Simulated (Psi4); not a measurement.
# CH4ClGeO (SMILES [CH3][Ge]([OH])[Cl]) at U-wB97M-V/6-31G(d) (spherical functions)

Aim: the vertical ionisation energy of CH4ClGeO at U-wB97M-V/6-31G* (spherical functions), from 2 runs. 

The results are computed with Psi4 1.11.

4 further runs of the same task are left out: 4 set aside as unsound or not needed. Runs told in other sessions of the task aren't counted.

**1. The system as given**

CH4ClGeO has 8 atoms, charge 0, and is taken as a doublet. As SMILES, `[CH3][Ge]([OH])[Cl]`. The shape is that of a PBE0-D4/def2-TZVP optimisation. This is one conformer, not always the lowest.

Bond lengths: C1–Ge2 1.958 Å, Ge2–O3 1.780 Å, Ge2–Cl4 2.184 Å, C1–H5 1.090 Å, C1–H6 1.092 Å, C1–H7 1.089 Å, O3–H8 0.961 Å. Angles: C1–Ge2–O3 104.8°, C1–Ge2–Cl4 109.0°, O3–Ge2–Cl4 106.9°, Ge2–C1–H5 109.2°, Ge2–C1–H6 107.2°, Ge2–C1–H7 109.9°, Ge2–O3–H8 113.2°, H5–C1–H6 110.0°, H5–C1–H7 110.2°, H6–C1–H7 110.2°.

**2. The energy at U-wB97M-V/6-31G(d) (spherical functions)**

ch4clgeo_ase.py

```python
import numpy as np
from ase.calculators.psi4 import Psi4
from ase import Atoms

mol = Atoms(['C', 'Ge', 'O', 'Cl', 'H', 'H', 'H', 'H'], positions=[
    [0.070000, 1.235100, -0.045900],
    [-0.661500, -0.553500, 0.272700],
    [0.714600, -1.504600, 0.880000],
    [-1.247100, -1.432100, -1.639400],
    [0.419500, 1.652400, 0.898100],
    [0.906900, 1.122600, -0.737600],
    [-0.694800, 1.876200, -0.480900],
    [0.584600, -2.453200, 0.797100],
])
calc = Psi4(atoms=mol, method='wb97m-v', basis='6-31G*', memory='2200MB', num_threads=1, charge=0, multiplicity=2, label='ch4clgeo', reference='uks')
calc.psi4.set_options({'puream': True, 'e_convergence': 1e-09, 'd_convergence': 1e-08, 'scf_type': 'pk', 'dft_radial_points': 99, 'dft_spherical_points': 590, 'maxiter': 100})
mol.calc = calc

print(f'energy: {mol.get_potential_energy():.6f} eV')
```

The run is started by

```
$ python ch4clgeo_ase.py
```

ch4clgeo.dat:

```text
[...]
  Running in c1 symmetry.
[...]
  Nuclear repulsion =  363.285753670846702
[...]
  Multiplicity = 2
[...]
  Nalpha       = 34
  Nbeta        = 33
[...]
    Number of basis functions: 86
[...]
   @UKS iter   1: -2651.17776995195209   -2.68072e+00   3.05826e-02 DIIS/ADIIS
[...]
   @UKS iter  14: -2652.48510138929305   -1.81899e-11   9.65908e-09 DIIS
[...]
   @S^2 Observed:                7.527286999E-01
[...]
    Orbital Energies [Eh]
    ---------------------
    Alpha Occupied:
       1A   -399.366740     2A   -101.845671     3A    -50.125480
       4A    -44.533510     5A    -44.532568     6A    -44.531614
       7A    -19.361087     8A    -10.364150     9A     -9.625340
      10A     -7.328969    11A     -7.322915    12A     -7.322531
      13A     -6.453491    14A     -4.589099    15A     -4.587109
      16A     -4.584149    17A     -1.367907    18A     -1.364013
      19A     -1.361967    20A     -1.360443    21A     -1.359317
      22A     -1.121869    23A     -0.927062    24A     -0.836552
      25A     -0.659149    26A     -0.568203    27A     -0.532264
      28A     -0.522769    29A     -0.476326    30A     -0.457020
      31A     -0.444205    32A     -0.412103    33A     -0.405196
      34A     -0.302887
[...]
  @UKS Final Energy: -2652.48510138929305
   => Energetics <=
    Nuclear Repulsion Energy =            363.2857536708467023
    One-Electron Energy =               -4410.7806379344383458
    Two-Electron Energy =                1490.5213827900890919
    DFT Exchange-Correlation Energy =     -95.7860742648367989
    Empirical Dispersion Energy =           0.0000000000000000
    VV10 Nonlocal Energy =                  0.2744743490467134
    Total Energy =                      -2652.4851013892925948
  UHF NO Occupations:
  HONO-2 :   32  A 1.9996093
  HONO-1 :   33  A 1.9993142
[...]
 Multipole Moments:
 ------------------------------------------------------------------------------------
     Multipole            Electronic (a.u.)      Nuclear  (a.u.)        Total (a.u.)
 ------------------------------------------------------------------------------------
 L = 1.  Multiply by 2.5417464519 to convert [e a0] to [Debye]
 Dipole X            :         -4.7804952            4.8220521            0.0415568
 Dipole Y            :         -3.6321547            4.0071201            0.3749654
 Dipole Z            :          2.1939615           -1.6786892            0.5152723
 Magnitude           :                                                    0.6386169
[...]
```

On the terminal:

```text
energy: -72177.796018 eV
```

It took 5.3 min on 1 thread of Intel Xeon Platinum 8175M at 2.50GHz (Skylake/Cascade Lake), shared host; peak memory 1.4 GiB.

**3. The singlet cation**

input.json

```json
{
 "schema_name": "qcschema_input",
 "schema_version": 1,
 "molecule": {
  "schema_name": "qcschema_molecule",
  "schema_version": 2,
  "symbols": ["C", "Ge", "O", "Cl", "H", "H", "H", "H"],
  "geometry": [0.13228083, 2.33400074, -0.08673843, -1.25005383, -1.04596341, 0.51532831, 1.35039829, -2.84328193, 1.66295899, -2.35667745, -2.70627678, -3.09801701, 0.79274011, 3.12258345, 1.69716303, 1.71379262, 2.12140655, -1.39386199, -1.31298171, 3.54550416, -0.90876929, 1.10473389, -4.63587613, 1.50630069],
  "molecular_charge": 1,
  "molecular_multiplicity": 1,
  "fix_symmetry": "c1",
  "fix_com": true,
  "fix_orientation": true
 },
 "driver": "energy",
 "model": {
  "method": "wb97m-v",
  "basis": "6-31G*"
 },
 "keywords": {
  "reference": "rks",
  "puream": true,
  "e_convergence": 1e-09,
  "d_convergence": 1e-08,
  "scf_type": "pk",
  "dft_radial_points": 99,
  "dft_spherical_points": 590
 }
}
```

The run is started by

```
$ psi4 --qcschema input.json -n 1 --memory 2200MB
```

stdout:

```text
[...]
  Running in c1 symmetry.
[...]
  Nuclear repulsion =  363.285753823170523
[...]
  Multiplicity = 1
[...]
  Nalpha       = 33
  Nbeta        = 33
[...]
    Number of basis functions: 86
[...]
   @RKS iter   1: -2650.99195544776194   -2.49490e+00   3.00741e-02 DIIS/ADIIS
[...]
   @RKS iter  16: -2652.17635889833400   -2.72848e-12   4.26165e-09 DIIS
[...]
    Orbital Energies [Eh]
    ---------------------
    Doubly Occupied:
       1A   -399.647075     2A   -102.080370     3A    -50.404396
       4A    -44.813427     5A    -44.810901     6A    -44.809932
       7A    -19.605730     8A    -10.592521     9A     -9.857962
      10A     -7.562638    11A     -7.555087    12A     -7.553957
      13A     -6.731493    14A     -4.869994    15A     -4.863486
      16A     -4.860388    17A     -1.643970    18A     -1.642028
      19A     -1.640062    20A     -1.636070    21A     -1.634213
      22A     -1.353601    23A     -1.149708    24A     -1.052452
      25A     -0.884664    26A     -0.789954    27A     -0.742085
      28A     -0.732214    29A     -0.695584    30A     -0.676322
      31A     -0.657294    32A     -0.625502    33A     -0.620169
[...]
  @RKS Final Energy: -2652.17635889833400
   => Energetics <=
    Nuclear Repulsion Energy =            363.2857538231705234
    One-Electron Energy =               -4394.1264297296029326
    Two-Electron Energy =                1473.9973988210770131
    DFT Exchange-Correlation Energy =     -95.6052555799468706
    Empirical Dispersion Energy =           0.0000000000000000
    VV10 Nonlocal Energy =                  0.2721737669679908
    Total Energy =                      -2652.1763588983340014
[...]
 Multipole Moments:
 ------------------------------------------------------------------------------------
     Multipole            Electronic (a.u.)      Nuclear  (a.u.)        Total (a.u.)
 ------------------------------------------------------------------------------------
 L = 1.  Multiply by 2.5417464519 to convert [e a0] to [Debye]
 Dipole X            :         65.0315671          -66.1700830           -1.1385159
 Dipole Y            :         83.4403817          -84.0661674           -0.6257857
 Dipole Z            :         22.9658180          -22.4917095            0.4741085
 Magnitude           :                                                    1.3829697
[...]
```

The result, in JSON:

```text
{
 "driver": "energy",
 "model": {
  "method": "wb97m-v",
  "basis": "6-31G*"
 },
 "success": true,
 "return_result": -2652.176358898334,
 "properties": {
  "calcinfo_nbasis": 86,
  "calcinfo_nmo": 86,
  "calcinfo_nalpha": 33,
  "calcinfo_nbeta": 33,
  "calcinfo_natom": 8,
  "nuclear_repulsion_energy": 363.2857538231705,
  "return_energy": -2652.176358898334,
  "scf_one_electron_energy": -4394.126429729603,
  "scf_two_electron_energy": 1473.997398821077,
  "scf_vv10_energy": 0.27217376696799084,
  "scf_xc_energy": -95.60525557994687,
  "scf_dipole_moment": [-1.1385159468204904, -0.625785651126435, 0.4741085452979412],
  "scf_total_energy": -2652.176358898334,
  "scf_iterations": 16
 }
}
```

It took 5.3 min on 1 thread of Intel Xeon Platinum 8175M at 2.50GHz (Skylake/Cascade Lake), shared host; peak memory 1.4 GiB.

**4. What came out**

At U-wB97M-V/6-31G* (spherical functions):

| quantity | value |
| --- | --- |
| doublet CH4ClGeO: total energy | -2652.48510 Eh |
| doublet CH4ClGeO: dipole moment | 1.62 D |
| doublet CH4ClGeO: HOMO energy (highest over α and β) | -8.24 eV |
| doublet CH4ClGeO: LUMO energy (lowest over α and β) | -1.17 eV |
| doublet CH4ClGeO: ⟨S²⟩ | 0.753 |
| singlet cation: total energy | -2652.17636 Eh |
| singlet cation: HOMO energy | -16.88 eV |
| singlet cation: LUMO energy | -8.48 eV |
| singlet cation: HOMO–LUMO gap | 8.40 eV |
| vertical ionisation energy (to the singlet cation) | 8.401 eV |

**Reading.** Removing an electron at fixed nuclei costs 8.40 eV (194 kcal/mol).
